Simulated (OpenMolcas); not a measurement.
# TiO2 (SMILES [O]=[Ti]=[O]): a chain of runs

Wanted: the energy (HF/ANO-L-MB), then a single-point energy (CASSCF(2,5)/ANO-L-VDZP), then a single-point energy (CASPT2(2,5)/ANO-L-VDZP) of TiO2. 

The results are computed with OpenMolcas 26.06.

## Step 1: The structure to begin with

The species is TiO2 (3 atoms), meant as a singlet with charge 0. As SMILES, `[O]=[Ti]=[O]`. Geometry: relaxed at PBE0-D4/def2-TZVP.

Bond lengths: O1–Ti2 1.628 Å, Ti2–O3 1.628 Å. Angles: O1–Ti2–O3 111.8°.

## Step 2: A single-point energy at HF/ANO-L-MB (run 1)

step1.inp

```
&GATEWAY
 Coord
 3
 angstrom
 O        0.921000       0.928800       0.444600
 Ti       0.135000      -0.492000       0.331600
 O       -1.056100      -0.436800      -0.776200
 Basis=ANO-L-MB
 Group=NoSym

&SEWARD

&SCF
 PrOrbitals=0
```

Run with:

```sh
$ export MOLCAS_MEM=1860
$ pymolcas step1.inp > step1.log
```

Log:

```text
--- Start Module: gateway ---
[...]
--- Stop Module: gateway /rc=_RC_ALL_IS_WELL_ ---
--- Start Module: seward ---
[...]
      Basis functions           28
--- Stop Module: seward /rc=_RC_ALL_IS_WELL_ ---
[...]
--- Start Module: scf ---
[...]
       Convergence after  17 Iterations
[...]
::    Total SCF energy                               -998.0342107558
[...]
      Total spin, S                                     0.0000000000
[...]
      Total electronic charge=   38.000000
      Total            charge=   -0.000000
[...]
      Dipole Moment (debye):
      Origin of the operator (angstrom)=    0.0539   -0.1967    0.1325
                   X=  1.6695E+00               Y= -6.0835E+00               Z=  4.1001E+00           Total=  7.5238E+00
      Quadrupole Moment (debye*angstrom):
[...]
--- Stop Module: scf /rc=_RC_ALL_IS_WELL_ ---
[...]
```

It took 3.3 s on 1 thread of Arm Neoverse V1, shared host; peak memory 0.37 GiB.

## Step 3: A single-point energy at CASSCF(2,5)/ANO-L-VDZP (RICD fitting) (run 2)

step2.inp

```
>>> EXPORT MOLCAS_PRINT=2

&gateway
 coord
 3
 angstrom
 O        0.921000       0.928800       0.444600
 Ti       0.135000      -0.492000       0.331600
 O       -1.056100      -0.436800      -0.776200
 basis
 ANO-L-MB
 group
 NoSym

&seward

&rasscf
 fileorb
 $CurrDir/step1.ScfOrb
 alter
 3
 1 16 19
 1 20 24
 1 23 26
 spin
 1
 nactel
 2 0 0
 inactive
 18
 ras2
 5
 orblisting
 Nothing
>>> COPY $Project.RunFile RUNFIL1
>>> COPY $Project.RasOrb INPORB

&gateway
 coord
 3
 angstrom
 O        0.921000       0.928800       0.444600
 Ti       0.135000      -0.492000       0.331600
 O       -1.056100      -0.436800      -0.776200
 basis
 ANO-L-VDZP
 group
 NoSym
 ricd

&seward
>>> COPY $Project.RunFile RUNFIL2

&expbas

&rasscf
 fileorb
 $Project.ExpOrb
 spin
 1
 nactel
 2 0 0
 inactive
 18
 ras2
 5
 orblisting
 Nothing
 orbappear
 Compact
```

Run with:

```sh
$ export MOLCAS_MEM=1860
$ pymolcas step2.inp > step2.log
```

Log:

```text
--- Start Module: gateway ---
[...]
      Basis functions           28
[...]
      Number of active orbitals                  5
[...]
      Spin quantum number                      0.0
[...]
      Active orbitals                            5
[...]
      Number of CSFs                            15
[...]
      Number of root(s) required                 1
[...]
      Convergence after 46 iterations
[...]
      printout of CI-coefficients larger than  0.05 for root  1
      energy=    -998.080782
      conf/sym  11111     Coeff  Weight
             1  20000  -0.95797 0.91771
             3  02000   0.28607 0.08184
      Natural orbitals and occupation numbers for root  1
      sym 1:   1.835420   0.163674   0.000026   0.000816   0.000064
      ************************************************************************************************************************
      *                                                    Final results                                                     *
[...]
::    RASSCF root number  1 Total energy:   -998.08078175
[...]
      Basis functions           62
[...]
      Convergence after 66 iterations
[...]
      Natural orbitals and occupation numbers for root  1
      sym 1:   1.894500   0.102523   0.001422   0.000495   0.001060
      ************************************************************************************************************************
      *                                                    Final results                                                     *
[...]
::    RASSCF root number  1 Total energy:   -998.20351853
[...]
      Dipole Moment (debye):
      Origin of the operator (angstrom)=    0.0539   -0.1967    0.1325
                   X=  1.1134E+00               Y= -7.0634E+00               Z=  4.0093E+00           Total=  8.1979E+00
      Quadrupole Moment (debye*angstrom):
[...]
```

It took 17 s on 1 thread of Arm Neoverse V1, shared host; peak memory 0.37 GiB.

## Step 4: The energy at CASPT2(2,5)/ANO-L-VDZP (RICD fitting, ipea shift 0.25 Eh, pt2 variant SS) (run 3)

step3.input

```
* O2Ti CASPT2
>>> EXPORT MOLCAS_PRINT=2
&GATEWAY
Coord
3
angstrom
O        0.921000       0.928800       0.444600
Ti       0.135000      -0.492000       0.331600
O       -1.056100      -0.436800      -0.776200
Basis
ANO-L-VDZP
Group
NoSym
RICD
&SEWARD
&RASSCF
FileOrb
$CurrDir/step2.RasOrb
Spin
1
Nactel
2 0 0
Inactive
18
Ras2
5
OrbListing
Nothing
OrbAppear
Compact
&CASPT2
Imaginary
0.2
```

Run with:

```sh
$ export MOLCAS_MEM=1860
$ pymolcas step3.input > step3.log
```

Log:

```text
--- Start Module: gateway ---
[...]
--- Stop Module: gateway /rc=_RC_ALL_IS_WELL_ ---
[...]
      Basis functions           62
[...]
--- Start Module: rasscf ---
[...]
      Number of active orbitals                  5
[...]
      Spin quantum number                      0.0
[...]
      Active orbitals                            5
[...]
      Number of CSFs                            15
[...]
      Number of root(s) required                 1
[...]
      Convergence after  9 iterations
[...]
      printout of CI-coefficients larger than  0.05 for root  1
      energy=    -998.203519
      conf/sym  11111     Coeff  Weight
             1  20000  -0.97323 0.94717
             3  02000   0.22660 0.05135
      Natural orbitals and occupation numbers for root  1
      sym 1:   1.894336   0.102692   0.001419   0.000495   0.001058
      ************************************************************************************************************************
      *                                                    Final results                                                     *
[...]
::    RASSCF root number  1 Total energy:   -998.20351928
[...]
      Total electronic charge=   38.000000
      Total            charge=   -0.000000
[...]
      Dipole Moment (debye):
      Origin of the operator (angstrom)=    0.0539   -0.1967    0.1325
                   X=  1.1110E+00               Y= -7.0660E+00               Z=  4.0089E+00           Total=  8.1997E+00
      Quadrupole Moment (debye*angstrom):
[...]
--- Stop Module: rasscf /rc=_RC_ALL_IS_WELL_ ---
[...]
--- Start Module: caspt2 ---
[...]
      E2 (Variational):          -0.6851884221
      Total energy:            -998.8887077055
[...]
      Reference weight:           0.79834
[...]
::    CASPT2 Root  1     Total energy:   -998.88870771
[...]
--- Stop Module: caspt2 /rc=_RC_ALL_IS_WELL_ ---
[...]
```

Wall time 8.1 s (1 thread of Arm Neoverse V1, shared host); peak memory 0.18 GiB.

## Step 5: Outcome

| quantity | value |
| --- | --- |
| run 1, HF/ANO-L-MB: total energy | -998.03421 Eh |
| run 1, HF/ANO-L-MB: dipole moment | 7.52 D |
| run 1, HF/ANO-L-MB: HOMO energy | -10.89 eV |
| run 1, HF/ANO-L-MB: LUMO energy | -0.68 eV |
| run 1, HF/ANO-L-MB: HOMO–LUMO gap | 10.21 eV |
| run 2, CASSCF(2,5)/ANO-L-VDZP | no result (a known fault or a wrong state: its values are left out) |
| run 3, CASPT2(2,5)/ANO-L-VDZP | no result (a known fault or a wrong state: its values are left out) |

**Reading.** Mulliken charges (run 1, HF/ANO-L-MB) run from -0.57 on O1 to +1.14 on Ti2; they depend strongly on the basis. 2 of the 3 runs ended normally but are set aside, since settings or state are in doubt.
